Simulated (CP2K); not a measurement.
# C4H7B (SMILES BCC#CC): GFN1-xTB

What is the energy change on altering one bond length of C4H7B at GFN1-xTB? 

The results are computed with CP2K 2026.2.

2 further runs of the same task are left out: 1 that didn't finish, 1 set aside as unsound or not needed.

## (1) The structure to begin with

C4H7B has 12 atoms, charge 0, and is taken as a singlet. SMILES: `BCC#CC`. The shape is that of a GFN2-xTB optimisation.

Bond lengths: B1–C2 1.572 Å, C2–C3 1.451 Å, C3–C4 1.198 Å, C4–C5 1.449 Å, B1–H6 1.171 Å, B1–H7 1.169 Å, C2–H8 1.098 Å, C2–H9 1.097 Å, C5–H10 1.090 Å, C5–H11 1.090 Å, C5–H12 1.090 Å. Some angles: B1–C2–C3 116.5°, C2–C3–C4 179.4°, C3–C4–C5 179.3°, B1–C2–H8 108.5°, B1–C2–H9 109.5°, C3–C2–H8 108.5°, C3–C2–H9 108.5°, C2–B1–H6 118.3°, C2–B1–H7 121.5°, C4–C5–H10 110.3°.

## (2) The energy at GFN1-xTB

molecule.xyz reads:

```xyz
12

B     -1.811550     0.093630     1.662890
C     -0.304620    -0.321400     1.498220
C      0.276210    -0.137800     0.181530
C      0.754540     0.026320    -0.904900
C      1.320780     0.215060    -2.225210
H     -2.303450    -0.008210     2.720670
H     -2.437490     0.492940     0.760310
H     -0.200440    -1.377250     1.779960
H      0.307090     0.223370     2.228270
H      2.355180    -0.129100    -2.245620
H      0.747620    -0.348650    -2.961530
H      1.296120     1.271090    -2.494590
```

molecule.inp reads:

```
&GLOBAL
    PROJECT_NAME molecule
    RUN_TYPE ENERGY
    PRINT_LEVEL MEDIUM
&END GLOBAL

&FORCE_EVAL
    METHOD QS
    &DFT
        &QS
            METHOD XTB
            EPS_DEFAULT 1.0E-10
            &XTB
                GFN_TYPE 1
                CHECK_ATOMIC_CHARGES F
            &END XTB
        &END QS
        &POISSON
            PERIODIC NONE
            POISSON_SOLVER ANALYTIC
        &END POISSON
        &SCF
            SCF_GUESS ATOMIC
            EPS_SCF 1.0E-07
            MAX_SCF 80
            ADDED_MOS 8
            &DIAGONALIZATION
                ALGORITHM STANDARD
            &END DIAGONALIZATION
            &MIXING
                METHOD BROYDEN_MIXING
                ALPHA 0.3
                NBUFFER 8
            &END MIXING
        &END SCF
        &PRINT
            &MOMENTS
                PERIODIC F
                REFERENCE COM
                MAX_MOMENT 1
            &END MOMENTS
            &MO ON
                ENERGIES T
                OCCUPATION_NUMBERS T
                NDIGITS 6
                &EACH
                    QS_SCF 0
                &END EACH
                ADD_LAST NUMERIC
            &END MO
            &HIRSHFELD OFF
            &END HIRSHFELD
        &END PRINT
    &END DFT
    &SUBSYS
        &CELL
            ABC 16.8 14.6 17.7
            PERIODIC NONE
        &END CELL
        &TOPOLOGY
            COORD_FILE_NAME molecule.xyz
            COORD_FILE_FORMAT XYZ
            &CENTER_COORDINATES
            &END CENTER_COORDINATES
        &END TOPOLOGY
    &END SUBSYS
&END FORCE_EVAL
```

Run with:

```console
$ OMP_NUM_THREADS=1 cp2k.psmp molecule.inp > molecule.out
```

What it wrote:

```text
CP2K| version string:                                       CP2K version 2026.2
[...]
 GLOBAL| Method name                                                        CP2K
[...]
 GLOBAL| Run type                                                         ENERGY
[...]
                             - Atoms:                                         12
[...]
                             - Spherical basis functions:                     34
[...]
 Number of electrons:                                                         26
[...]
     1 NoMix/Diag. 0.30E+00    0.0     0.11281326       -13.5272001565 -1.35E+01
[...]
    41 Broy./Diag. 0.30E+00    0.0     0.00000006       -13.5323701128 -1.43E-08
  *** SCF run converged in    41 steps ***
[...]
 TB_DIPOLE| Moment [Debye]          0.17584815      -0.10560783       0.14028754
 TB_DIPOLE| Derivative [a.u.]       0.00000000       0.00000000       0.00000000
[...]
 ENERGY| Total FORCE_EVAL ( QS ) energy [hartree]            -13.532370112804022
[...]
```

Wall time 0.38 s (1 thread of Arm Neoverse V1, shared host).

## (3) The distorted shape

molecule.xyz reads:

```xyz
12

B     -2.018420     0.162459     1.666972
C     -0.511490    -0.252571     1.502302
C      0.069340    -0.068971     0.185612
C      0.547670     0.095149    -0.900818
C      1.113910     0.283889    -2.221128
H     -2.510320     0.060619     2.724752
H     -2.644360     0.561769     0.764392
H     -0.407310    -1.308421     1.784042
H      0.100220     0.292199     2.232352
H      2.355180    -0.129100    -2.245620
H      0.540750    -0.279821    -2.957448
H      1.089250     1.339919    -2.490508
```

qs.inp reads:

```
&GLOBAL
    PROJECT_NAME qs
    RUN_TYPE ENERGY
    PRINT_LEVEL MEDIUM
&END GLOBAL

&FORCE_EVAL
    METHOD QUICKSTEP
    &DFT
        &QS
            METHOD XTB
            EPS_DEFAULT 1.0E-10
            &XTB
                GFN_TYPE 1
                CHECK_ATOMIC_CHARGES F
            &END XTB
        &END QS
        ! cluster boundary conditions
        &POISSON
            PERIODIC NONE
            POISSON_SOLVER ANALYTIC
        &END POISSON
        &SCF
            SCF_GUESS ATOMIC
            EPS_SCF 1.0E-07
            MAX_SCF 80
            ADDED_MOS 8
            &DIAGONALIZATION
                ALGORITHM STANDARD
            &END DIAGONALIZATION
            &MIXING
                METHOD BROYDEN_MIXING
                ALPHA 0.3
                NBUFFER 8
            &END MIXING
        &END SCF
        &PRINT
            &MOMENTS
                PERIODIC F
                REFERENCE COM
                MAX_MOMENT 1
            &END MOMENTS
            &MO ON
                ENERGIES T
                OCCUPATION_NUMBERS T
                NDIGITS 6
                &EACH
                    QS_SCF 0
                &END EACH
                ADD_LAST NUMERIC
            &END MO
            &HIRSHFELD OFF
            &END HIRSHFELD
        &END PRINT
    &END DFT
    ! atoms, cell and kinds
    &SUBSYS
        ! vacuum box
        &CELL
            ABC 17 14.6 17.7
            PERIODIC NONE
        &END CELL
        &TOPOLOGY
            COORD_FILE_NAME molecule.xyz
            COORD_FILE_FORMAT XYZ
            &CENTER_COORDINATES
            &END CENTER_COORDINATES
        &END TOPOLOGY
    &END SUBSYS
&END FORCE_EVAL
```

Run with:

```console
$ OMP_NUM_THREADS=1 cp2k.psmp qs.inp > qs.out
```

What it wrote:

```text
CP2K| version string:                                       CP2K version 2026.2
[...]
 GLOBAL| Method name                                                        CP2K
[...]
 GLOBAL| Run type                                                         ENERGY
[...]
                             - Atoms:                                         12
[...]
                             - Spherical basis functions:                     34
[...]
 Number of electrons:                                                         26
[...]
     1 NoMix/Diag. 0.30E+00    0.0     0.11318758       -13.5088688771 -1.35E+01
[...]
    34 Broy./Diag. 0.30E+00    0.0     0.00000006       -13.5139347367  1.84E-08
  *** SCF run converged in    34 steps ***
[...]
 TB_DIPOLE| Moment [Debye]          0.04803074      -0.08845929       0.22858241
 TB_DIPOLE| Derivative [a.u.]       0.00000000       0.00000000       0.00000000
[...]
 ENERGY| Total FORCE_EVAL ( QS ) energy [hartree]            -13.513934736714893
[...]
```

Run time: 0.36 s. Hardware: 1 thread of Arm Neoverse V1, shared host.

## (4) What came out

At GFN1-xTB:

```
                                                          quantity         value
                                         first shape: total energy  -13.53237 Eh
            first shape: dipole moment (from atomic charges alone)        0.25 D
                                          first shape: HOMO energy     -11.41 eV
                                          first shape: LUMO energy      -7.68 eV
                                        first shape: HOMO–LUMO gap       3.73 eV
                                    first shape: dispersion energy  -8.67 kJ/mol
                                     distorted shape: total energy  -13.51393 Eh
        distorted shape: dipole moment (from atomic charges alone)        0.25 D
                                      distorted shape: HOMO energy     -11.43 eV
                                      distorted shape: LUMO energy      -7.70 eV
                                    distorted shape: HOMO–LUMO gap       3.73 eV
                                distorted shape: dispersion energy  -8.69 kJ/mol
energy change with the C5–H10 bond stretched from 1.090 to 1.308 Å      0.502 eV
```

**Reading.** With the C5–H10 bond stretched from 1.090 to 1.308 Å the energy rises by 0.50 eV (11.6 kcal/mol). The first shape isn't relaxed at this level, so the change isn't measured from a minimum. The dipole (first shape) comes from point charges on the atoms alone, without atomic dipoles, so it is partial. The dipole (distorted shape) comes from point charges on the atoms alone, without atomic dipoles, so it is partial.
